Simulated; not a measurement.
# Zn10Cd6Te10Se6 interface cell: levels of theory

Aim: for Zn10Cd6Te10Se6 interface cell, compare levels of theory; the runs are relaxing cell and atoms and single point.

Method: DFT PBEsol, scalar-relativistic, plane waves, PAW, and further levels as typed in the inputs.

### Step 1. The structure to begin with

It takes space group Pmn2_1 (No. 31, orthorhombic). Conventional cell: a = 4.306 Å, b = 34.445 Å, c = 6.089 Å, α = 90.00°, β = 90.00°, γ = 90.00°. Cd (site symmetry m) is surrounded by 3 Se at 2.64 Å and 1 Te at 2.64 Å. Around Se (site symmetry m) lie 3 Cd at 2.64 Å and 1 Zn at 2.64 Å. Cd (site symmetry m) has 4 Se at 2.64 Å as nearest neighbours. Se (site symmetry m) is surrounded by 4 Cd at 2.64 Å. Around Zn (site symmetry m) lie 3 Te at 2.64 Å and 1 Se at 2.64 Å. Te (site symmetry m) has 3 Zn at 2.64 Å and 1 Cd at 2.64 Å as nearest neighbours. Only part of the 16 independent sites is listed.

As a file:

```xyz
32
Lattice="4.3056 0.0000 0.0000 0.0000 6.0890 0.0000 0.0000 0.0000 34.4446" Properties=species:S:1:pos:R:3 pbc="T T T"
Cd    0.0000    0.0000    0.0000
Se    2.1528    1.5223    0.0000
Cd    2.1528    3.0445    2.1528
Se    0.0000    4.5668    2.1528
Cd    0.0000    0.0000    4.3056
Se    2.1528    1.5223    4.3056
Cd    2.1528    3.0445    6.4584
Se    0.0000    4.5668    6.4584
Cd    0.0000    0.0000    8.6111
Se    2.1528    1.5223    8.6111
Cd    2.1528    3.0445   10.7639
Se    0.0000    4.5668   10.7639
Zn    0.0000    0.0000   12.9167
Te    2.1528    1.5223   12.9167
Zn    2.1528    3.0445   15.0695
Te    0.0000    4.5668   15.0695
Zn    0.0000    0.0000   17.2223
Te    2.1528    1.5223   17.2223
Zn    2.1528    3.0445   19.3751
Te    0.0000    4.5668   19.3751
Zn    0.0000    0.0000   21.5279
Te    2.1528    1.5223   21.5279
Zn    2.1528    3.0445   23.6807
Te    0.0000    4.5668   23.6807
Zn    0.0000    0.0000   25.8334
Te    2.1528    1.5223   25.8334
Zn    2.1528    3.0445   27.9862
Te    0.0000    4.5668   27.9862
Zn    0.0000    0.0000   30.1390
Te    2.1528    1.5223   30.1390
Zn    2.1528    3.0445   32.2918
Te    0.0000    4.5668   32.2918
```

### Step 2. Relaxing cell and atoms: Zn10Cd6Te10Se6 interface cell, no spin

input.yaml reads:

```yaml
crystal:
  lattice:
    - [4.3055731906, 0.0, 0.0]
    - [0.0, 6.089, 0.0]
    - [0.0, 0.0, 34.4445855252]
  atoms:
    - { symbol: Cd, position: [0.0, 0.0, 0.0] }
    - { symbol: Se, position: [0.5, 0.25, 0.0] }
    - { symbol: Cd, position: [0.5, 0.5, 0.0625] }
    - { symbol: Se, position: [0.0, 0.75, 0.0625] }
    - { symbol: Cd, position: [0.0, 0.0, 0.125] }
    - { symbol: Se, position: [0.5, 0.25, 0.125] }
    - { symbol: Cd, position: [0.5, 0.5, 0.1875] }
    - { symbol: Se, position: [0.0, 0.75, 0.1875] }
    - { symbol: Cd, position: [0.0, 0.0, 0.25] }
    - { symbol: Se, position: [0.5, 0.25, 0.25] }
    - { symbol: Cd, position: [0.5, 0.5, 0.3125] }
    - { symbol: Se, position: [0.0, 0.75, 0.3125] }
    - { symbol: Zn, position: [0.0, 0.0, 0.375] }
    - { symbol: Te, position: [0.5, 0.25, 0.375] }
    - { symbol: Zn, position: [0.5, 0.5, 0.4375] }
    - { symbol: Te, position: [0.0, 0.75, 0.4375] }
    - { symbol: Zn, position: [0.0, 0.0, 0.5] }
    - { symbol: Te, position: [0.5, 0.25, 0.5] }
    - { symbol: Zn, position: [0.5, 0.5, 0.5625] }
    - { symbol: Te, position: [0.0, 0.75, 0.5625] }
    - { symbol: Zn, position: [0.0, 0.0, 0.625] }
    - { symbol: Te, position: [0.5, 0.25, 0.625] }
    - { symbol: Zn, position: [0.5, 0.5, 0.6875] }
    - { symbol: Te, position: [0.0, 0.75, 0.6875] }
    - { symbol: Zn, position: [0.0, 0.0, 0.75] }
    - { symbol: Te, position: [0.5, 0.25, 0.75] }
    - { symbol: Zn, position: [0.5, 0.5, 0.8125] }
    - { symbol: Te, position: [0.0, 0.75, 0.8125] }
    - { symbol: Zn, position: [0.0, 0.0, 0.875] }
    - { symbol: Te, position: [0.5, 0.25, 0.875] }
    - { symbol: Zn, position: [0.5, 0.5, 0.9375] }
    - { symbol: Te, position: [0.0, 0.75, 0.9375] }
scf:
  occupations: { method: gaussian, width: 0.02 }
output:
  forces: true
  stress: true
  write_density: true
  write_potential: true
  elf: true
  volumetric_format: npy
kpoints:
  mp_grid: { grid: [6, 4, 1] }
hamiltonian:
  xc: pbesol
relax:
  f_tol: 0.015
  max_steps: 120
  cell: { fix: [a, b, angles] }
```

Run with:

```bash
$ dft run input.yaml --threads 4 --pin off --max-ram 11776MiB --backend cpu --events-out ev --progress --plain --runs-dir out
```

The log of the run:

```text
Warning: RAYON_NUM_THREADS=4 ignored (pool sized by the plan → 4); use --threads N
Engine: dft, x86_64-unknown-linux-gnu
Pseudopotentials: kind: paw
Pseudopotential: Cd, paw, valence charge 20, recommended cutoff 420 eV (normal), Cd.paw
Pseudopotential: Se, paw, valence charge 16, recommended cutoff 420 eV (normal), Se.paw
Pseudopotential: Zn, paw, valence charge 12, recommended cutoff 420 eV (normal), Zn.paw
Pseudopotential: Te, paw, valence charge 16, recommended cutoff 420 eV (normal), Te.paw
Functional definition: PBEsol
  exchange = pbesol_x
  correlation = pbesol_c
Crystal: 32 atoms, lattice volume = 903.021 Å³
Basis set: ecut = 420 eV, 17685 PW (Γ), exchange–correlation on 60×90×480 points (8 copies of the dense FFT grid, shifted against one another)
Bands: 298, of which v1, the nominal top of the filled ones, is band 248 counted from 1 (247 counted from 0)
Symmetry: 4 space group operations
Space group: Pmn21 (ITA 31), of the structure as read, at distance tolerance 9.7e-5 Å
k-points: 12 of 24 (time reversal used)
Non-local potential: Cd, projectors of the file, l = 0: 3, l = 1: 2, l = 2: 2, l = 3: 1
Non-local potential: Se, projectors of the file, l = 0: 2, l = 1: 2, l = 2: 3, l = 3: 1
Non-local potential: Zn, projectors of the file, l = 0: 2, l = 1: 2, l = 2: 3, l = 3: 1
Non-local potential: Te, projectors of the file, l = 0: 2, l = 1: 2, l = 2: 2, l = 3: 2
PAW form: soft (Blöchl's): semilocal exchange-correlation on the pseudo side does not see the compensation charge
PAW frozen core: Cd, regenerated for the run's functional, and the local potential with it (the file was generated under x = pbe(κ = 0.804, μ = 0.2195149727645171), c = pbe(β = 0.06672455060314922))
PAW frozen core: Se, regenerated for the run's functional, and the local potential with it (the file was generated under x = pbe(κ = 0.804, μ = 0.2195149727645171), c = pbe(β = 0.06672455060314922))
PAW frozen core: Zn, regenerated for the run's functional, and the local potential with it (the file was generated under x = pbe(κ = 0.804, μ = 0.2195149727645171), c = pbe(β = 0.06672455060314922))
PAW frozen core: Te, regenerated for the run's functional, and the local potential with it (the file was generated under x = pbe(κ = 0.804, μ = 0.2195149727645171), c = pbe(β = 0.06672455060314922))
PAW one-centre angular grid: Cd, 590 points (default); XC on 64 Gauss nodes
PAW one-centre angular grid: Se, 590 points (default); XC on 64 Gauss nodes
PAW one-centre angular grid: Zn, 590 points (default); XC on 64 Gauss nodes
PAW one-centre angular grid: Te, 590 points (default); XC on 64 Gauss nodes
Initial density: superposition of atomic densities (neutral atoms: chi_scale 0, normalization atom), corrected by the library's trained network
Initial wavefunctions: pseudopotential atomic-orbital guess
Functional: x = pbesol(κ = 0.804, μ = 0.12345679012345678), c = pbesol(β = 0.046)
SCF iter   1: F=—  HF=-183488.445951 eV  |F-HF|=—  |Δ(HF+E_count)|=         —  Δρ=3.74e-3  dr2=1.52e-1  ethr=1.77e-3  ⟨swp⟩=6.2  Hψ=13764  notcnv=0  defer=219
preconditioner: auto → Resta (q_TF=auto, 2.469 Å⁻¹)  ε∞=4.9  [insulator: Δε(μ)=0.795 eV  Ē_g=10.662 eV  σ=0.020 eV  W_gap=1.00  n_scr=224 (ndim 8)  ℏωp=21.0 eV  f_vac=0.144  D(μ)=0.00/eV (n_scr^D=0)  ε∞_Penn≈4.9]
SCF iter   2: F=—  HF=-183488.407133 eV  |F-HF|=—  |Δ(HF+E_count)|=   3.88e-2  Δρ=1.36e-3  dr2=2.83e-2  ethr=3.07e-5  ⟨swp⟩=2.1  Hψ=5924  notcnv=0  defer=514
SCF iter   3: F=—  HF=-183488.404130 eV  |F-HF|=—  |Δ(HF+E_count)|=   3.00e-3  Δρ=9.07e-4  dr2=8.14e-3  ethr=5.70e-6  ⟨swp⟩=2.0  Hψ=4810  notcnv=0  defer=514
SCF iter   4: F=—  HF=-183488.403409 eV  |F-HF|=—  |Δ(HF+E_count)|=   7.21e-4  Δρ=3.57e-4  dr2=1.56e-3  ethr=1.64e-6  ⟨swp⟩=2.0  Hψ=4563  notcnv=0  defer=514
SCF iter   5: F=—  HF=-183488.404006 eV  |F-HF|=—  |Δ(HF+E_count)|=   5.97e-4  Δρ=1.30e-4  dr2=2.53e-4  ethr=3.15e-7  ⟨swp⟩=2.0  Hψ=4790  notcnv=0  defer=514
SCF iter   6: F=—  HF=-183488.404285 eV  |F-HF|=—  |Δ(HF+E_count)|=   2.79e-4  Δρ=5.50e-5  dr2=3.21e-5  ethr=5.10e-8  ⟨swp⟩=2.0  Hψ=4754  notcnv=0  defer=514
SCF iter   7: F=—  HF=-183488.404450 eV  |F-HF|=—  |Δ(HF+E_count)|=   1.65e-4  Δρ=2.15e-5  dr2=3.79e-6  ethr=6.48e-9  ⟨swp⟩=2.0  Hψ=5750  notcnv=0  defer=514
SCF iter   8: F=—  HF=-183488.404452 eV  |F-HF|=—  |Δ(HF+E_count)|=   2.43e-6  Δρ=1.23e-5  dr2=8.89e-7  ethr=7.64e-10  ⟨swp⟩=2.0  Hψ=5866  notcnv=0  defer=514
SCF iter   9: F=—  HF=-183488.404453 eV  |F-HF|=—  |Δ(HF+E_count)|=   4.53e-7  Δρ=5.02e-6  dr2=1.74e-7  ethr=1.79e-10  ⟨swp⟩=2.0  Hψ=4714  notcnv=0  defer=514
SCF iter  10: F=-183488.404453 eV  HF=-183488.404453 eV  |F-HF|=5.04e-8  |Δ(HF+E_count)|=   1.65e-7  Δρ=1.72e-6  dr2=2.97e-8  ethr=2.02e-11  ⟨swp⟩=8.0  Hψ=21583  notcnv=0
SCF 1 converged in 10 iterations: F = -183488.404453 eV  dr2 = 2.97e-8
relax step   1: F+E_penalty+E_count = -183488.40445285 eV  Δ(F+E_penalty+E_count) = +0.000e0 eV  max|allowed force component| = 8.175e-1 eV/Å  Δτ_max = 0.0000 Å  P = -0.304 GPa  Ω = 903.021 Å³  fix = [a, b, alpha, beta, gamma]  reactions: a -0.386, b -0.324 GPa  (10 SCF iters, dr2 threshold 1.00e-7 eV, accepted)
[... 15 lines left out ...]
relax step   2: F+E_penalty+E_count = -183488.64306706 eV  Δ(F+E_penalty+E_count) = -2.386e-1 eV  max|allowed force component| = 4.685e-1 eV/Å  Δτ_max = 0.1943 Å  P = -0.166 GPa  Ω = 898.494 Å³  energy of the carried Pulay correction = +1.101e-3 eV  fix = [a, b, alpha, beta, gamma]  reactions: a -0.169, b -0.238 GPa  (8 SCF iters, dr2 threshold 3.20e-6 eV, accepted)
[... 23 lines left out ...]
relax step   4: F+E_penalty+E_count = -183488.73811731 eV  Δ(F+E_penalty+E_count) = -1.177e-2 eV  max|allowed force component| = 2.817e-2 eV/Å  Δτ_max = 0.0394 Å  P = -0.179 GPa  Ω = 898.022 Å³  energy of the carried Pulay correction = +1.216e-3 eV  fix = [a, b, alpha, beta, gamma]  reactions: a -0.253, b -0.228 GPa  (7 SCF iters, dr2 threshold 1.25e-6 eV, accepted)
[... 23 lines left out ...]
relax step   6: F+E_penalty+E_count = -183488.73768684 eV  Δ(F+E_penalty+E_count) = +1.307e-3 eV  max|allowed force component| = 1.484e-2 eV/Å  Δτ_max = 0.0000 Å  P = -0.147 GPa  Ω = 897.489 Å³  fix = [a, b, alpha, beta, gamma]  reactions: a -0.253, b -0.201 GPa  stress off target by 1.16e-2 GPa on what of the cell is left free  SCF on the basis re-selected at this cell (its energy is not comparable with the rows above)  (6 SCF iters)
[... 1 line left out ...]
SCF converged after 6 iterations
Free energy (F): -183488.737687 eV
Harris-Foulkes:  -183488.737687 eV  (|F-HF|=8.73e-11)
Internal energy: -183488.737687 eV  (E = F + TS)
E sigma→0 (E₀):  -183488.737687 eV
Fermi energy:    7.589812 eV
--- Per-component energies (eV) ---
  E_band       = -8093.944181
  E_kinetic    = 6864.592522
  E_local      = -88651.010649  (includes V_loc(G=0)·N_el)
  E_nonlocal   = -264.900893
  E_hartree    = 43566.828454
  E_xc         = -4261.417897
  E_vxc        = -3479.463807  (∫ρ·V_xc dr)
  E_paw        = -99047.682214  (= ΣΔE_a)
  E_vpaw       = -9696.808571  (= ΣTr[D̂ρ^β])
  E_aug_tail   = -0.009131  (compensation charges beyond the density's cutoff)
  E_ewald      = -41714.962041
  E_core_change = 19.824162  (= ΣΔE_core)
  E_smearing   = -0.000000  (= −TS)
  E_closure    = -0.000000  (closes the sum)
  Σ components = -183488.737687   (vs F -183488.737687, Δ=0.00e0)
--- Forces (eV/Å), atoms counted from 1 ---
  atom   1  Cd     0.00000000    -0.00745061    -0.00765102
  atom   2  Se     0.00000000    -0.00024606     0.01085614
  atom   3  Cd     0.00000000    -0.00001028     0.00296730
  atom   4  Se     0.00000000    -0.00055446     0.00138245
  atom   5  Cd     0.00000000     0.00163178     0.00259065
  atom   6  Se     0.00000000     0.00101137    -0.00023820
  atom   7  Cd     0.00000000     0.00163178    -0.00259065
  atom   8  Se     0.00000000     0.00101137     0.00023820
  atom   9  Cd     0.00000000    -0.00001028    -0.00296730
  atom  10  Se     0.00000000    -0.00055446    -0.00138245
  atom  11  Cd     0.00000000    -0.00745061     0.00765102
  atom  12  Se     0.00000000    -0.00024606    -0.01085614
  atom  13  Zn     0.00000000     0.01484040     0.00802240
  atom  14  Te    -0.00000000    -0.00530547     0.00152316
  atom  15  Zn    -0.00000000    -0.00349503    -0.00505145
  atom  16  Te    -0.00000000    -0.00205201    -0.00014755
  atom  17  Zn     0.00000000     0.00180028    -0.00097516
  atom  18  Te     0.00000000     0.00069742     0.00404782
  atom  19  Zn     0.00000000    -0.00247696    -0.00185580
  atom  20  Te     0.00000000     0.00111567    -0.00083611
  atom  21  Zn     0.00000000    -0.00065073     0.00048227
  atom  22  Te     0.00000000     0.00114441     0.00153046
  atom  23  Zn     0.00000000    -0.00065073    -0.00048227
  atom  24  Te     0.00000000     0.00114441    -0.00153046
  atom  25  Zn     0.00000000    -0.00247696     0.00185580
  atom  26  Te     0.00000000     0.00111567     0.00083611
  atom  27  Zn     0.00000000     0.00180028     0.00097516
  atom  28  Te     0.00000000     0.00069742    -0.00404782
  atom  29  Zn    -0.00000000    -0.00349503     0.00505145
  atom  30  Te    -0.00000000    -0.00205201     0.00014755
  atom  31  Zn     0.00000000     0.01484040    -0.00802240
  atom  32  Te    -0.00000000    -0.00530547    -0.00152316
  max |Σ_I F_I| component: 5.47e-7 eV/Å
--- Stress (GPa, compression-positive) ---
       -0.252552      -0.000000      -0.000000
       -0.000000      -0.201272      -0.000000
       -0.000000      -0.000000       0.011570
  P = ⅓ Tr σ = -0.1474 GPa (-1.474 kbar)
--- Band table (eV; the first three rows and the last of 12) ---
[... 4 lines left out ...]
--- Relaxed structure (5 steps of the walk, 5 accepted, 1 SCFs on fresh bases) ---
  F+E_penalty+E_count = -183488.73768684 eV   max|allowed force component| = 1.484e-2 eV/Å   (the final SCF, on the basis selected at the relaxed cell)
  cell:  # Å, volume = 897.4893 Å³
    - [4.3055731906, 0.0, 0.0]
    - [0.0, 6.089, 0.0]
    - [0.0, 0.0, 34.23357989169312]
  atoms:
    - { symbol: Cd, position: [-8.299714505612136e-37, 0.02170189412686955, -4.334821563572167e-5] }
    - { symbol: Se, position: [0.5, 0.2726731433402985, -0.0015564581508085101] }
    - { symbol: Cd, position: [0.5, 0.5255353739822846, 0.06116936476129684] }
    - { symbol: Se, position: [4.390112146389577e-35, 0.7744260922802947, 0.06300459930014106] }
    - { symbol: Cd, position: [2.153557500666728e-35, 0.02522146164458021, 0.12576436849169415] }
    - { symbol: Se, position: [0.5, 0.27469485498733004, 0.12412040678999832] }
    - { symbol: Cd, position: [0.5, 0.5252214616445802, 0.18673563150830585] }
    - { symbol: Se, position: [-6.421358064868337e-36, 0.7746948549873303, 0.18837959321000164] }
    - { symbol: Cd, position: [-8.299714505612136e-37, 0.025535373982284507, 0.2513306352387031] }
    - { symbol: Se, position: [0.5, 0.2744260922802944, 0.24949540069985887] }
    - { symbol: Cd, position: [0.5, 0.5217018941268696, 0.3125433482156358] }
    - { symbol: Se, position: [-8.299714505612136e-37, 0.7726731433402987, 0.31405645815080857] }
    - { symbol: Zn, position: [-8.299714505612136e-37, -0.013307693455132902, 0.37431115445321345] }
    - { symbol: Te, position: [0.5, 0.23446275616522333, 0.37627784725835667] }
    - { symbol: Zn, position: [0.5, 0.4864431160687352, 0.4384123867807464] }
    - { symbol: Te, position: [4.390112146389577e-35, 0.735150165983097, 0.43702956339714916] }
    - { symbol: Zn, position: [-6.093737755436279e-35, -0.014219347653951931, 0.49963513859721603] }
    - { symbol: Te, position: [0.5, 0.23462008353618258, 0.5005305545309023] }
    - { symbol: Zn, position: [0.5, 0.4863649775814284, 0.5628825378337639] }
    - { symbol: Te, position: [-2.3195517907789705e-35, 0.7351357360848476, 0.5623020232382522] }
    - { symbol: Zn, position: [-1.201274467917546e-35, -0.013868443167942309, 0.6247774201335413] }
    - { symbol: Te, position: [0.5, 0.23496582849585648, 0.6252319884642203] }
    - { symbol: Zn, position: [0.5, 0.4861315568320578, 0.6877225798664587] }
    - { symbol: Te, position: [2.153557500666728e-35, 0.7349658284958565, 0.6872680115357795] }
    - { symbol: Zn, position: [-8.299714505612136e-37, -0.013635022418571648, 0.7496174621662361] }
    - { symbol: Te, position: [0.5, 0.23513573608484747, 0.7501979767617478] }
    - { symbol: Zn, position: [0.5, 0.48578065234604817, 0.812864861402784] }
    - { symbol: Te, position: [-8.299714505612136e-37, 0.7346200835361829, 0.8119694454690977] }
    - { symbol: Zn, position: [1.965721856592348e-36, -0.01355688393126491, 0.8740876132192535] }
    - { symbol: Te, position: [0.5, 0.23515016598309693, 0.8754704366028507] }
    - { symbol: Zn, position: [0.5, 0.4866923065448672, 0.9381888455467867] }
    - { symbol: Te, position: [-8.299714505612136e-37, 0.7344627561652235, 0.9362221527416432] }
```

Run time: 5.8 min. Hardware: 4 threads of Intel Xeon 6975P-C (Granite Rapids), shared host; peak memory 6 GiB.

Relaxation path:

| step | energy from step 1 (eV/cell) | largest force component (eV/Å) | pressure (GPa) | volume (Å³) |
| --- | --- | --- | --- | --- |
| 1 | 0.0000 | 0.8175 | -0.30 | 903.02 |
| 2 | -0.2386 | 0.4685 | -0.17 | 898.49 |
| 3 | -0.3219 | 0.1413 | -0.19 | 898.42 |
| 4 | -0.3337 | 0.0282 | -0.18 | 898.02 |
| 5 | -0.3345 | 0.0148 | -0.15 | 897.49 |
| 6 | -0.3332 | 0.0148 | -0.15 | 897.49 |

Step 1 is the start. Step 6 repeats the geometry before it on a plane-wave basis chosen anew for that cell, so its energy need not be comparable with the rows above.

|  | before | after | change |
| --- | --- | --- | --- |
| a (Å) | 4.306 | 4.306 | 0.0 % |
| b (Å) | 6.089 | 6.089 | 0.0 % |
| c (Å) | 34.445 | 34.234 | -0.6 % |
| volume (Å³/atom) | 28.22 | 28.05 | -0.6 % |
| shortest distance (Å) | 2.637 | 2.440 | -7.5 % |
| space group (0.01 Å) | Pmn2_1 | Pmn2_1 | same |

Forces and stress were held to the start's 4 operations: a distortion of lower symmetry was not tested.

Density in a lattice plane of the grid's cell (edges 6.09 and 34.23 Å, at 0.000 of the third edge), which holds Cd and Se and Zn and Te.

Ten even steps from '0' (0.01 e/Å³) to '9' (42.38 e/Å³):
```
000000
000000
000000
000010
900000
000000
000000
000000
000010
900000
000000
000000
000000
000000
500000
000001
000000
000000
000000
500000
```
Columns run along the first of these edges and rows up along the second, over one cell in 6 and 20 even steps from the bottom left corner. Atoms in the plane (fractional): Cd at (0.02, 1.00), Se at (0.77, 0.06), Cd at (0.03, 0.13), Se at (0.77, 0.19), Cd at (0.03, 0.25), Se at (0.77, 0.31), Zn at (0.99, 0.37), Te at (0.74, 0.44), Zn at (0.99, 0.50), Te at (0.74, 0.56), Zn at (0.99, 0.62), Te at (0.73, 0.69), Zn at (0.99, 0.75), Te at (0.73, 0.81), Zn at (0.99, 0.87), Te at (0.73, 0.94).

ELF in the same plane.

Values, 12 rows by 6 columns:
```
0.35 0.06 0.02 0.47 0.42 0.52
0.33 0.07 0.02 0.44 0.45 0.56
0.00 0.19 0.05 0.01 0.08 0.19
0.34 0.06 0.02 0.45 0.44 0.54
0.34 0.06 0.02 0.45 0.45 0.55
0.00 0.18 0.05 0.01 0.08 0.19
0.34 0.06 0.02 0.45 0.44 0.54
0.38 0.06 0.01 0.19 0.75 0.80
0.88 0.33 0.06 0.01 0.03 0.17
0.27 0.11 0.02 0.17 0.74 0.80
0.30 0.09 0.01 0.18 0.75 0.80
0.90 0.32 0.06 0.01 0.05 0.18
```
Columns run along the first of these edges and rows up along the second, over one cell in 6 and 12 even steps from the bottom left corner. Atoms in the plane (fractional): Cd at (0.02, 1.00), Se at (0.77, 0.06), Cd at (0.03, 0.13), Se at (0.77, 0.19), Cd at (0.03, 0.25), Se at (0.77, 0.31), Zn at (0.99, 0.37), Te at (0.74, 0.44), Zn at (0.99, 0.50), Te at (0.74, 0.56), Zn at (0.99, 0.62), Te at (0.73, 0.69), Zn at (0.99, 0.75), Te at (0.73, 0.81), Zn at (0.99, 0.87), Te at (0.73, 0.94).

Both are smooth fields of the valence electrons: close to the nuclei they are not physical.

Maxima of ELF outside the ion cores: 0.82 in the shell around Se, 0.8 Å from Se; 0.70 on the Te–Zn line, 1.3 Å from Te; 0.69 beside Te, off the lines to its neighbours, 1.3 Å from Te.

[end of part 1 of 2]
